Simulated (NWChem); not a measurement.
trans-dichloroethylene (C$_{2}$H$_{2}$Cl$_{2}$); SMILES Cl/C=C/Cl

Results from NWChem. Pople sets run with spherical d functions. Coordinates come from a PBE0/def2-SVP optimisation. Level TPSS/6-31G*: single points from the atomic guess with DIIS by default; each run changes one setting, and all converged runs end within 0.3 mHa of each other. NWChem's automatic level shift, which a small gap switches on, acted in some of these runs.

Problem. Which setting needs the most SCF iterations, or fails (level shift of 0.5 Ha throughout; defaults; no level shifting; core-Hamiltonian guess; occupation smearing of 0.005 Ha; no DIIS, 40 % damping)?

Solution. no DIIS, 40 % damping, with 24 against 7 for the defaults.
```csv
setting,SCF iterations
defaults,7
"no DIIS, 40 % damping",24
occupation smearing of 0.005 Ha,7
no level shifting,7
core-Hamiltonian guess,15
level shift of 0.5 Ha throughout,13
```
